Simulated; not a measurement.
# PPdN3: one candidate structure, part 2 of 3

Where does PPdN3 go from the start given, tetragonal perovskite type (P4mm, No. 99)?

DFT PBE, scalar-relativistic, plane waves, PAW. Earlier steps stand in the parts before.

### Step 3. A loose first relaxation

Input file input.yaml:

```yaml
crystal:
  lattice:
    - [3.5484198453, 0.0, 0.0]
    - [0.0, 3.5484198453, 0.0]
    - [0.0, 0.0, 3.5928862595]
  atoms:
    - { symbol: P, position: [0.0, 0.0, 0.0] }
    - { symbol: Pd, position: [0.5, 0.5, 0.515] }
    - { symbol: "N", position: [0.5, 0.5, 0.975] }
    - { symbol: "N", position: [0.0, 0.5, 0.485] }
    - { symbol: "N", position: [0.5, 0.0, 0.485] }
basis:
  ecutwfc: 420
kpoints:
  mp_grid: { grid: [6, 6, 6] }
hamiltonian:
  xc: pbe
scf:
  occupations: { method: gaussian, width: 0.1 }
  lower_state_search: "off"
output:
  forces: true
  stress: true
  eigenvalues: true
relax:
  adjacent_minimum: "off"
  f_tol: 0.04
  max_steps: 70
  cell: { stress_tol: 0.4 }
```

On the command line:

```bash
> dft run input.yaml --threads 1 --pin off --max-ram 2560MiB --backend cpu --events-out ev --progress --plain --runs-dir out
```

Standard output:

```text
Warning: RAYON_NUM_THREADS=1 ignored (pool sized by the plan → 1); use --threads N
Engine: dft, aarch64-unknown-linux-gnu
Pseudopotentials: kind: paw
Pseudopotential: P, paw, valence charge 5, recommended cutoff 420 eV (normal), P.paw
Pseudopotential: Pd, paw, valence charge 18, recommended cutoff 420 eV (normal), Pd.paw
Pseudopotential: N, paw, valence charge 5, recommended cutoff 420 eV (normal), N.paw
Functional definition: PBE
  parameter kappa = 0.804
  parameter beta = 0.06672455060314922
  exchange = pbe_x(kappa = kappa, mu = beta*pi^2/3)
  correlation = pbe_c(beta = beta)
Crystal: 5 atoms, lattice volume = 45.239 Å³
Basis set: ecut = 420 eV, 897 PW (Γ), exchange–correlation on 48×48×50 points (8 copies of the dense FFT grid, shifted against one another)
Bands: 24, of which v1, the nominal top of the filled ones, is band 19 counted from 1 (18 counted from 0)
Symmetry: 8 space group operations
Space group: P4mm (ITA 99), of the structure as read, at distance tolerance 3.6e-5 Å
k-points: 40 of 216 (time reversal used)
Non-local potential: P, projectors of the file, l = 0: 2, l = 1: 2, l = 2: 2
Non-local potential: Pd, projectors of the file, l = 0: 2, l = 1: 2, l = 2: 2, l = 3: 1
Non-local potential: N, projectors of the file, l = 0: 2, l = 1: 2, l = 2: 1
PAW form: soft (Blöchl's): semilocal exchange-correlation on the pseudo side does not see the compensation charge
PAW one-centre angular grid: P, 110 points (default); XC on 64 Gauss nodes
PAW one-centre angular grid: Pd, 590 points (default); XC on 64 Gauss nodes
PAW one-centre angular grid: N, 110 points (default); XC on 64 Gauss nodes
Initial density: superposition of atomic densities (neutral atoms: chi_scale 0, normalization atom), corrected by the library's trained network
Initial wavefunctions: pseudopotential atomic-orbital guess
Functional: x = pbe(κ = 0.804, μ = 0.2195149727645171), c = pbe(β = 0.06672455060314922)
SCF iter   1: F=—  HF=-8865.834630 eV  |F-HF|=—  |Δ(HF+E_count)|=         —  Δρ=1.41e-2  dr2=5.38e-2  ethr=1.77e-3  ⟨swp⟩=5.4  Hψ=4488  notcnv=0
preconditioner: auto → Kerker (q_TF=auto, 2.650 Å⁻¹)  [metal: Δε(μ)=0.043 eV  Ē_g=9.913 eV  σ=0.100 eV  W_gap=0.24  n_scr=18 (ndim 8)  ℏωp=30.2 eV  f_vac=0.000  D(μ)=2.91/eV (n_scr^D=26)]
SCF iter   2: F=—  HF=-8865.826341 eV  |F-HF|=—  |Δ(HF+E_count)|=   8.29e-3  Δρ=7.74e-3  dr2=1.96e-2  ethr=1.42e-4  ⟨swp⟩=1.0  Hψ=1281  notcnv=0
SCF iter   3: F=—  HF=-8865.821646 eV  |F-HF|=—  |Δ(HF+E_count)|=   4.69e-3  Δρ=1.03e-3  dr2=5.12e-4  ethr=5.15e-5  ⟨swp⟩=2.4  Hψ=1540  notcnv=0
SCF iter   4: F=—  HF=-8865.821605 eV  |F-HF|=—  |Δ(HF+E_count)|=   4.12e-5  Δρ=3.09e-4  dr2=5.56e-5  ethr=1.35e-6  ⟨swp⟩=2.0  Hψ=1658  notcnv=0
SCF iter   5: F=—  HF=-8865.821499 eV  |F-HF|=—  |Δ(HF+E_count)|=   1.05e-4  Δρ=9.54e-5  dr2=3.01e-6  ethr=1.46e-7  ⟨swp⟩=2.8  Hψ=1563  notcnv=0
SCF iter   6: F=—  HF=-8865.821500 eV  |F-HF|=—  |Δ(HF+E_count)|=   3.10e-7  Δρ=2.63e-5  dr2=1.63e-7  ethr=7.91e-9  ⟨swp⟩=2.1  Hψ=1602  notcnv=0
SCF iter   7: F=-8865.821500 eV  HF=-8865.821500 eV  |F-HF|=9.95e-10  |Δ(HF+E_count)|=   3.16e-8  Δρ=5.60e-6  dr2=1.21e-8  ethr=2.63e-10  ⟨swp⟩=5.3  Hψ=3409  notcnv=0
the search or the solves at the SCF's close seem to have found levels that the self-consistency loop had missed (the run counts 1). By its estimate they hold under 1e-12 electrons; where the run keeps them, the occupations were computed again with them
SCF 1 converged in 7 iterations: F = -8865.821500 eV  dr2 = 1.21e-8
relax step   1: F+E_penalty+E_count = -8865.82149980 eV  Δ(F+E_penalty+E_count) = +0.000e0 eV  max|allowed force component| = 7.277e0 eV/Å  Δτ_max = 0.0000 Å  P = +84.238 GPa  Ω = 45.239 Å³  (7 SCF iters, dr2 threshold 1.00e-7 eV, accepted)
Crystal: 5 atoms, lattice volume = 52.054 Å³
Basis set: ecut = 420 eV, 1021 PW (Γ), exchange–correlation on 48×48×50 points (8 copies of the dense FFT grid, shifted against one another)
Initial density: handed on by an earlier stage of this run
Initial wavefunctions: those handed on with the density
SCF iter   1: F=—  HF=-8868.879053 eV  |F-HF|=—  |Δ(HF+E_count)|=         —  Δρ=6.10e-2  dr2=2.22e0  ethr=3.10e-3  ⟨swp⟩=8.4  Hψ=4813  notcnv=0
preconditioner: auto → Kerker (q_TF=auto, 2.589 Å⁻¹)  [metal: Δε(μ)=0.014 eV  Ē_g=8.922 eV  σ=0.100 eV  W_gap=0.08  n_scr=18 (ndim 8)  ℏωp=28.2 eV  f_vac=0.000  D(μ)=4.32/eV (n_scr^D=56)]
SCF iter   2: F=—  HF=-8868.551583 eV  |F-HF|=—  |Δ(HF+E_count)|=   3.27e-1  Δρ=2.71e-2  dr2=4.33e-1  ethr=3.10e-3  ⟨swp⟩=2.0  Hψ=1456  notcnv=0  defer=9
preconditioner: auto → Resta (q_TF=auto, 2.589 Å⁻¹)  ε∞=11.2  [insulator: Δε(μ)=0.102 eV  Ē_g=8.844 eV  σ=0.100 eV  W_gap=0.52  n_scr=18 (ndim 8)  ℏωp=28.2 eV  f_vac=0.000  D(μ)=3.75/eV (n_scr^D=32)  ε∞_Penn≈11.2]
SCF iter   3: F=—  HF=-8868.469345 eV  |F-HF|=—  |Δ(HF+E_count)|=   8.22e-2  Δρ=4.32e-3  dr2=7.28e-3  ethr=1.14e-3  ⟨swp⟩=2.1  Hψ=1585  notcnv=0  defer=9
SCF iter   4: F=—  HF=-8868.468497 eV  |F-HF|=—  |Δ(HF+E_count)|=   8.48e-4  Δρ=9.72e-4  dr2=3.83e-4  ethr=1.91e-5  ⟨swp⟩=2.0  Hψ=1507  notcnv=0  defer=8
SCF iter   5: F=—  HF=-8868.468087 eV  |F-HF|=—  |Δ(HF+E_count)|=   4.10e-4  Δρ=1.55e-4  dr2=1.11e-5  ethr=1.01e-6  ⟨swp⟩=2.4  Hψ=1713  notcnv=0  defer=8
SCF iter   6: F=-8868.468090 eV  HF=-8868.468089 eV  |F-HF|=8.08e-8  |Δ(HF+E_count)|=   2.27e-6  Δρ=3.13e-5  dr2=4.67e-7  ethr=1.32e-9  ⟨swp⟩=5.0  Hψ=4558  notcnv=0
SCF 2 converged in 6 iterations: F = -8868.468090 eV  dr2 = 4.67e-7
relax step   2: F+E_penalty+E_count = -8868.46808950 eV  Δ(F+E_penalty+E_count) = -2.647e0 eV  max|allowed force component| = 2.966e0 eV/Å  Δτ_max = 0.0863 Å  P = +27.354 GPa  Ω = 52.054 Å³  energy of the carried Pulay correction = -2.471e-2 eV  (6 SCF iters, dr2 threshold 5.00e-7 eV, accepted)
Crystal: 5 atoms, lattice volume = 55.963 Å³
Basis set: ecut = 420 eV, 1069 PW (Γ), exchange–correlation on 48×48×50 points (8 copies of the dense FFT grid, shifted against one another)
iter 1 solved again at ethr=2.14e-3 eV; its pass at ethr=3.10e-3 eV (dr2=8.15e-1 eV) is discarded
SCF iter   1: F=—  HF=-8870.132378 eV  |F-HF|=—  |Δ(HF+E_count)|=         —  Δρ=3.51e-2  dr2=8.33e-1  ethr=2.14e-3  ⟨swp⟩=1.0  Hψ=5831  notcnv=0
preconditioner: auto → Kerker (q_TF=auto, 2.558 Å⁻¹)  [metal: Δε(μ)=0.006 eV  Ē_g=8.626 eV  σ=0.100 eV  W_gap=0.03  n_scr=18 (ndim 8)  ℏωp=27.2 eV  f_vac=0.000  D(μ)=4.90/eV (n_scr^D=56)]
SCF iter   2: F=—  HF=-8870.027935 eV  |F-HF|=—  |Δ(HF+E_count)|=   1.04e-1  Δρ=1.53e-2  dr2=1.59e-1  ethr=2.14e-3  ⟨swp⟩=1.9  Hψ=1284  notcnv=0
SCF iter   3: F=—  HF=-8870.001782 eV  |F-HF|=—  |Δ(HF+E_count)|=   2.62e-2  Δρ=2.92e-3  dr2=4.48e-3  ethr=4.19e-4  ⟨swp⟩=1.9  Hψ=1409  notcnv=0
SCF iter   4: F=—  HF=-8870.001499 eV  |F-HF|=—  |Δ(HF+E_count)|=   2.83e-4  Δρ=7.33e-4  dr2=3.00e-4  ethr=1.18e-5  ⟨swp⟩=1.9  Hψ=1497  notcnv=0
SCF iter   5: F=—  HF=-8870.001148 eV  |F-HF|=—  |Δ(HF+E_count)|=   3.51e-4  Δρ=1.95e-4  dr2=2.96e-5  ethr=7.89e-7  ⟨swp⟩=2.3  Hψ=1651  notcnv=0
SCF iter   6: F=—  HF=-8870.001153 eV  |F-HF|=—  |Δ(HF+E_count)|=   5.36e-6  Δρ=6.24e-5  dr2=2.61e-6  ethr=7.79e-8  ⟨swp⟩=2.2  Hψ=1431  notcnv=0
SCF iter   7: F=-8870.001154 eV  HF=-8870.001154 eV  |F-HF|=2.47e-8  |Δ(HF+E_count)|=   4.91e-7  Δρ=1.45e-5  dr2=1.02e-7  ethr=1.32e-9  ⟨swp⟩=6.7  Hψ=4143  notcnv=0
SCF 3 converged in 7 iterations: F = -8870.001154 eV  dr2 = 1.02e-7
relax step   3: F+E_penalty+E_count = -8870.00115390 eV  Δ(F+E_penalty+E_count) = -1.533e0 eV  max|allowed force component| = 3.493e0 eV/Å  Δτ_max = 0.1934 Å  P = +7.243 GPa  Ω = 55.963 Å³  energy of the carried Pulay correction = -3.740e-2 eV  (7 SCF iters, dr2 threshold 5.00e-7 eV, accepted)
[... from here on, the SCF cycles and remarks between the steps are left out ...]
relax step   4: F+E_penalty+E_count = -8871.35409824 eV  Δ(F+E_penalty+E_count) = -1.353e0 eV  max|allowed force component| = 3.504e0 eV/Å  Δτ_max = 0.1998 Å  P = -0.326 GPa  Ω = 57.746 Å³  energy of the carried Pulay correction = -4.287e-2 eV  (7 SCF iters, dr2 threshold 5.00e-7 eV, accepted)
relax step   5: F+E_penalty+E_count = -8872.17605578 eV  Δ(F+E_penalty+E_count) = -8.220e-1 eV  max|allowed force component| = 3.366e0 eV/Å  Δτ_max = 0.1951 Å  P = -2.067 GPa  Ω = 58.710 Å³  energy of the carried Pulay correction = -4.575e-2 eV  (7 SCF iters, dr2 threshold 5.00e-7 eV, accepted)
relax step   6: F+E_penalty+E_count = -8872.48648022 eV  Δ(F+E_penalty+E_count) = -3.104e-1 eV  max|allowed force component| = 1.867e0 eV/Å  Δτ_max = 0.0941 Å  P = +1.794 GPa  Ω = 57.119 Å³  energy of the carried Pulay correction = -4.097e-2 eV  (7 SCF iters, dr2 threshold 5.00e-7 eV, accepted)
relax step   7: F+E_penalty+E_count = -8872.61394502 eV  Δ(F+E_penalty+E_count) = -1.275e-1 eV  max|allowed force component| = 9.624e-1 eV/Å  Δτ_max = 0.0488 Å  P = -2.582 GPa  Ω = 58.466 Å³  energy of the carried Pulay correction = -4.503e-2 eV  (8 SCF iters, dr2 threshold 5.00e-7 eV, accepted)
relax step   8: F+E_penalty+E_count = -8872.66942345 eV  Δ(F+E_penalty+E_count) = -5.548e-2 eV  max|allowed force component| = 9.966e-1 eV/Å  Δτ_max = 0.0800 Å  P = +2.904 GPa  Ω = 57.729 Å³  energy of the carried Pulay correction = -4.282e-2 eV  (8 SCF iters, dr2 threshold 5.00e-7 eV, accepted)
relax step   9: F+E_penalty+E_count = -8872.68865248 eV  Δ(F+E_penalty+E_count) = -1.923e-2 eV  max|allowed force component| = 3.086e-1 eV/Å  Δτ_max = 0.0317 Å  P = -0.518 GPa  Ω = 58.165 Å³  energy of the carried Pulay correction = -4.413e-2 eV  (7 SCF iters, dr2 threshold 5.00e-7 eV, accepted)
relax step  10: F+E_penalty+E_count = -8872.69133123 eV  Δ(F+E_penalty+E_count) = -2.679e-3 eV  max|allowed force component| = 5.844e-2 eV/Å  Δτ_max = 0.0085 Å  P = +0.195 GPa  Ω = 57.983 Å³  energy of the carried Pulay correction = -4.358e-2 eV  (6 SCF iters, dr2 threshold 5.00e-7 eV, accepted)
relax step  11: F+E_penalty+E_count = -8872.69120632 eV  Δ(F+E_penalty+E_count) = +1.249e-4 eV  max|allowed force component| = 1.456e-2 eV/Å  Δτ_max = 0.0048 Å  P = -0.011 GPa  Ω = 58.100 Å³  energy of the carried Pulay correction = -4.393e-2 eV  (6 SCF iters, dr2 threshold 2.13e-7 eV, accepted)
relax step  12: F+E_penalty+E_count = -8872.98371459 eV  Δ(F+E_penalty+E_count) = -2.925e-1 eV  max|allowed force component| = 1.048e-1 eV/Å  Δτ_max = 0.0000 Å  P = +5.416 GPa  Ω = 58.100 Å³  stress off target by 1.11e1 GPa  SCF on the basis re-selected at this cell (its energy is not comparable with the rows above)  (8 SCF iters)
relax step  13: F+E_penalty+E_count = -8873.09890561 eV  Δ(F+E_penalty+E_count) = -1.152e-1 eV  max|allowed force component| = 1.347e-1 eV/Å  Δτ_max = 0.0429 Å  P = +2.616 GPa  Ω = 59.652 Å³  energy of the carried Pulay correction = -5.390e-3 eV  (7 SCF iters, dr2 threshold 5.00e-7 eV, accepted)
relax step  14: F+E_penalty+E_count = -8873.16406802 eV  Δ(F+E_penalty+E_count) = -6.516e-2 eV  max|allowed force component| = 1.280e-1 eV/Å  Δτ_max = 0.0436 Å  P = +1.395 GPa  Ω = 60.840 Å³  energy of the carried Pulay correction = -1.034e-2 eV  (6 SCF iters, dr2 threshold 5.00e-7 eV, accepted)
relax step  15: F+E_penalty+E_count = -8873.18936479 eV  Δ(F+E_penalty+E_count) = -2.530e-2 eV  max|allowed force component| = 2.825e-1 eV/Å  Δτ_max = 0.0270 Å  P = +0.346 GPa  Ω = 61.639 Å³  energy of the carried Pulay correction = -1.413e-2 eV  (6 SCF iters, dr2 threshold 5.00e-7 eV, accepted)
relax step  16: F+E_penalty+E_count = -8873.19654911 eV  Δ(F+E_penalty+E_count) = -7.184e-3 eV  max|allowed force component| = 1.080e-1 eV/Å  Δτ_max = 0.0353 Å  P = -0.895 GPa  Ω = 61.968 Å³  energy of the carried Pulay correction = -1.586e-2 eV  (7 SCF iters, dr2 threshold 5.00e-7 eV, accepted)
relax step  17: F+E_penalty+E_count = -8873.20431039 eV  Δ(F+E_penalty+E_count) = -7.761e-3 eV  max|allowed force component| = 2.749e-1 eV/Å  Δτ_max = 0.0245 Å  P = -1.384 GPa  Ω = 61.654 Å³  energy of the carried Pulay correction = -1.426e-2 eV  (6 SCF iters, dr2 threshold 5.00e-7 eV, accepted)
relax step  18: F+E_penalty+E_count = -8873.21072605 eV  Δ(F+E_penalty+E_count) = -6.416e-3 eV  max|allowed force component| = 1.691e-1 eV/Å  Δτ_max = 0.0096 Å  P = +0.667 GPa  Ω = 60.847 Å³  energy of the carried Pulay correction = -1.050e-2 eV  (6 SCF iters, dr2 threshold 5.00e-7 eV, accepted)
relax step  19: F+E_penalty+E_count = -8873.21074016 eV  Δ(F+E_penalty+E_count) = -1.411e-5 eV  max|allowed force component| = 8.796e-3 eV/Å  Δτ_max = 0.0030 Å  P = -0.006 GPa  Ω = 61.071 Å³  energy of the carried Pulay correction = -1.151e-2 eV  (5 SCF iters, dr2 threshold 5.00e-7 eV, accepted)
relax step  20: F+E_penalty+E_count = -8873.26678847 eV  Δ(F+E_penalty+E_count) = -5.605e-2 eV  max|allowed force component| = 3.988e-2 eV/Å  Δτ_max = 0.0000 Å  P = +0.820 GPa  Ω = 61.071 Å³  stress off target by 2.64e0 GPa  SCF on the basis re-selected at this cell (its energy is not comparable with the rows above)  (6 SCF iters)
relax step  21: F+E_penalty+E_count = -8873.28291911 eV  Δ(F+E_penalty+E_count) = -1.613e-2 eV  max|allowed force component| = 6.180e-2 eV/Å  Δτ_max = 0.0170 Å  P = +0.314 GPa  Ω = 61.494 Å³  energy of the carried Pulay correction = -1.340e-3 eV  (7 SCF iters, dr2 threshold 5.00e-7 eV, accepted)
relax step  22: F+E_penalty+E_count = -8873.28602692 eV  Δ(F+E_penalty+E_count) = -3.108e-3 eV  max|allowed force component| = 4.469e-2 eV/Å  Δτ_max = 0.0200 Å  P = +0.027 GPa  Ω = 61.493 Å³  energy of the carried Pulay correction = -1.389e-3 eV  (7 SCF iters, dr2 threshold 5.00e-7 eV, accepted)
relax step  23: F+E_penalty+E_count = -8873.28634476 eV  Δ(F+E_penalty+E_count) = -3.178e-4 eV  max|allowed force component| = 1.555e-2 eV/Å  Δτ_max = 0.0043 Å  P = -0.027 GPa  Ω = 61.571 Å³  energy of the carried Pulay correction = -1.620e-3 eV  (6 SCF iters, dr2 threshold 5.00e-7 eV, accepted)
iter 1 solved again at ethr=1.26e-7 eV; its pass at ethr=3.10e-3 eV (dr2=4.79e-5 eV) is discarded
SCF iter   1: F=—  HF=-8873.290717 eV  |F-HF|=—  |Δ(HF+E_count)|=         —  Δρ=3.00e-4  dr2=5.15e-6  ethr=1.26e-7  ⟨swp⟩=3.9  Hψ=7745  notcnv=0
preconditioner: auto → LDOS  [metal: Δε(μ)=0.010 eV  Ē_g=9.352 eV  σ=0.100 eV  W_gap=0.05  n_scr=16 (ndim 8)  ℏωp=25.9 eV  f_vac=0.038  D(μ)=4.03/eV (n_scr^D=36)  β→1.0]
SCF iter   2: F=—  HF=-8873.290823 eV  |F-HF|=—  |Δ(HF+E_count)|=   1.06e-4  Δρ=4.31e-5  dr2=7.15e-7  ethr=1.36e-8  ⟨swp⟩=2.0  Hψ=1602  notcnv=0
SCF iter   3: F=—  HF=-8873.290821 eV  |F-HF|=—  |Δ(HF+E_count)|=   2.18e-6  Δρ=1.32e-5  dr2=8.14e-8  ethr=1.88e-9  ⟨swp⟩=2.0  Hψ=1539  notcnv=0
SCF iter   4: F=—  HF=-8873.290821 eV  |F-HF|=—  |Δ(HF+E_count)|=   4.89e-9  Δρ=3.22e-6  dr2=5.97e-9  ethr=2.14e-10  ⟨swp⟩=2.0  Hψ=1471  notcnv=0
SCF iter   5: F=-8873.290821 eV  HF=-8873.290821 eV  |F-HF|=1.16e-9  |Δ(HF+E_count)|=  2.44e-10  Δρ=1.40e-6  dr2=1.42e-9  ethr=8.42e-12  ⟨swp⟩=6.3  Hψ=3971  notcnv=0
SCF 24 converged in 5 iterations: F = -8873.290821 eV  dr2 = 1.42e-9
relax step  24: F+E_penalty+E_count = -8873.29082124 eV  Δ(F+E_penalty+E_count) = -4.476e-3 eV  max|allowed force component| = 1.615e-2 eV/Å  Δτ_max = 0.0000 Å  P = +0.033 GPa  Ω = 61.571 Å³  stress off target by 2.46e-1 GPa  SCF on the basis re-selected at this cell (its energy is not comparable with the rows above)  (5 SCF iters)
basis re-selected at this cell: Δ(F+E_penalty+E_count) = -4.476e-3 eV, ΔP = +0.060 GPa vs the last step (what re-selecting the basis moved, of the pressure what is left beyond the Pulay correction that the steps carried, after the strain that the cell walked since its last selection, with what the two solves' SCF thresholds leave and, on support functions, any second-order correction that the steps lacked; it is no measure of the basis error at this ecutwfc). This SCF's stress stands 2.46e-1 GPa from its target on what of the cell is left free (relax.cell.stress_tol is 4.00e-1 GPa) and its largest allowed force component is 1.61e-2 eV/Å (relax.f_tol is 4.00e-2 eV/Å): within both
SCF converged after 5 iterations
Free energy (F): -8873.290821 eV
Harris-Foulkes:  -8873.290821 eV  (|F-HF|=1.16e-9)
Internal energy: -8873.270697 eV  (E = F + TS)
E sigma→0 (E₀):  -8873.280759 eV
Entropy (-TS):   -0.020125 eV (-4.025 meV/atom)
Fermi energy:    9.840593 eV
--- Per-component energies (eV) ---
  E_band       = -320.379868
  E_kinetic    = 959.467462
  E_local      = -3828.817635  (includes V_loc(G=0)·N_el)
  E_nonlocal   = 386.575112
  E_hartree    = 1522.447427
  E_xc         = -405.735451
  E_vxc        = -495.421823  (∫ρ·V_xc dr)
  E_paw        = -4695.915877  (= ΣΔE_a)
  E_vpaw       = -387.076902  (= ΣTr[D̂ρ^β])
  E_aug_tail   = 0.000438  (compensation charges beyond the density's cutoff)
  E_ewald      = -2811.292173
  E_smearing   = -0.020125  (= −TS)
  E_closure    = 0.000000  (closes the sum)
  Σ components = -8873.290821   (vs F -8873.290821, Δ=0.00e0)
--- Forces (eV/Å), atoms counted from 1 ---
  atom   1  P     -0.00000000     0.00000000     0.01614527
  atom   2  Pd    -0.00000000     0.00000000     0.00434153
  atom   3  N      0.00000000     0.00000000    -0.00340713
  atom   4  N      0.00000000     0.00000000    -0.00854084
  atom   5  N      0.00000000    -0.00000000    -0.00854084
  max |Σ_I F_I| component: 2.02e-6 eV/Å
--- Stress (GPa, compression-positive) ---
       -0.073515       0.000000      -0.000000
        0.000000      -0.073515       0.000000
       -0.000000       0.000000       0.246362
  P = ⅓ Tr σ = 0.0331 GPa (0.331 kbar)
--- Band table (eV; the first three rows and the last of 40) ---
  k-point 0: bands = ["-76.8500", "-42.9433", "-42.3444", "-42.3444", "-9.0653", "-4.1164", "-3.8745", "1.3122", "1.5276", "1.5276", "4.0862", "4.3198", "4.8396", "4.8396", "6.0436", "7.2651", "8.4411", "8.4411", "10.5005", "10.5119", "11.3932", "11.4252", "11.4252", "15.3902"]
  k-point 1: bands = ["-76.8500", "-42.9434", "-42.3444", "-42.3444", "-9.0481", "-4.1609", "-3.8733", "1.2202", "1.5024", "1.5024", "4.3072", "4.3140", "4.9129", "4.9129", "6.0440", "7.2665", "8.4569", "8.4569", "10.5220", "10.5359", "11.2007", "11.2456", "11.2456", "15.5048"]
  k-point 2: bands = ["-76.8500", "-42.9434", "-42.3444", "-42.3444", "-9.0131", "-4.2505", "-3.8709", "1.0737", "1.4538", "1.4538", "4.2822", "4.7095", "5.0616", "5.0616", "6.0448", "7.3828", "8.4942", "8.4942", "10.4205", "10.5651", "10.8546", "10.9007", "10.9007", "15.7045"]
  k-point 39: bands = ["-76.8487", "-42.9401", "-42.3608", "-42.3608", "-6.0184", "-6.0184", "-3.8096", "-3.2384", "1.8972", "4.4939", "4.4939", "4.7115", "5.0944", "5.0944", "5.1379", "5.3033", "7.8121", "8.8084", "9.9008", "9.9008", "10.2196", "11.6497", "15.9431", "15.9431"]
--- Relaxed structure (21 steps of the walk, 21 accepted, 3 SCFs on fresh bases) ---
  F+E_penalty+E_count = -8873.29082124 eV   max|allowed force component| = 1.615e-2 eV/Å   (the final SCF, on the basis selected at the relaxed cell)
  cell:  # Å, volume = 61.5713 Å³
    - [3.4536297298324894, 9.589758420613112e-34, -4.981879499508512e-32]
    - [9.589758420613112e-34, 3.4536297298324894, 0.0]
    - [-5.044309067309812e-32, 0.0, 5.16210366388902]
  atoms:
    - { symbol: P, position: [-4.48724404365834e-33, 1.3177747429038154e-82, 0.20752898533661904] }
    - { symbol: Pd, position: [0.5, 0.5, 0.5865698197455068] }
    - { symbol: N, position: [0.5, 0.5, 0.933600469163783] }
    - { symbol: N, position: [7.639305704806899e-34, 0.5, 0.36615036287704544] }
    - { symbol: N, position: [0.5, 2.1382117680737563e-50, 0.3661503628770455] }
```

It took 2.9 min on 1 thread of Arm Neoverse V1, shared host; peak memory 0.37 GiB.

Relaxation path:

| step | E - E(step 1) (eV/cell) | largest force component (eV/Å) | pressure (GPa) | volume (Å³) |
| --- | --- | --- | --- | --- |
| 1 | 0.0000 | 7.2769 | 84.24 | 45.24 |
| 2 | -2.6466 | 2.9664 | 27.35 | 52.05 |
| 3 | -4.1797 | 3.4931 | 7.24 | 55.96 |
| 4 | -5.5326 | 3.5039 | -0.33 | 57.75 |
| 5 | -6.3546 | 3.3662 | -2.07 | 58.71 |
| 6 | -6.6650 | 1.8669 | 1.79 | 57.12 |
| 7 | -6.7924 | 0.9624 | -2.58 | 58.47 |
| 8 | -6.8479 | 0.9966 | 2.90 | 57.73 |
| 9 | -6.8672 | 0.3086 | -0.52 | 58.17 |
| 10 | -6.8698 | 0.0584 | 0.20 | 57.98 |
| 11 | -6.8697 | 0.0146 | -0.01 | 58.10 |
| 12 | -7.1622 | 0.1048 | 5.42 | 58.10 |
| 13 | -7.2774 | 0.1347 | 2.62 | 59.65 |
| 14 | -7.3426 | 0.1280 | 1.39 | 60.84 |
| 15 | -7.3679 | 0.2825 | 0.35 | 61.64 |
| 16 | -7.3750 | 0.1080 | -0.89 | 61.97 |
| 17 | -7.3828 | 0.2749 | -1.38 | 61.65 |
| 18 | -7.3892 | 0.1691 | 0.67 | 60.85 |
| 19 | -7.3892 | 0.0088 | -0.01 | 61.07 |
| 20 | -7.4453 | 0.0399 | 0.82 | 61.07 |
| 21 | -7.4614 | 0.0618 | 0.31 | 61.49 |
| 22 | -7.4645 | 0.0447 | 0.03 | 61.49 |
| 23 | -7.4648 | 0.0156 | -0.03 | 61.57 |
| 24 | -7.4693 | 0.0161 | 0.03 | 61.57 |

Step 1 is the start. Steps 12, 20, 24 each repeat the geometry before them on a plane-wave basis chosen anew, so the energy can jump there without any move.

|  | before | after | change |
| --- | --- | --- | --- |
| a (Å) | 3.548 | 3.454 | -2.7 % |
| b (Å) | 3.548 | 3.454 | -2.7 % |
| c (Å) | 3.593 | 5.162 | +43.7 % |
| volume (Å³/atom) | 9.05 | 12.31 | +36.1 % |
| shortest distance (Å) | 1.653 | 1.791 | +8.4 % |
| space group (0.01 Å) | P4mm | P4mm | same |

The end holds layers, chains or molecules that no bond joins, and this functional has no dispersion term, so the space between them comes out too large.

Forces and stress were held to the start's 8 operations: a distortion of lower symmetry was not tested.

(Continued in part 3 of 3.)
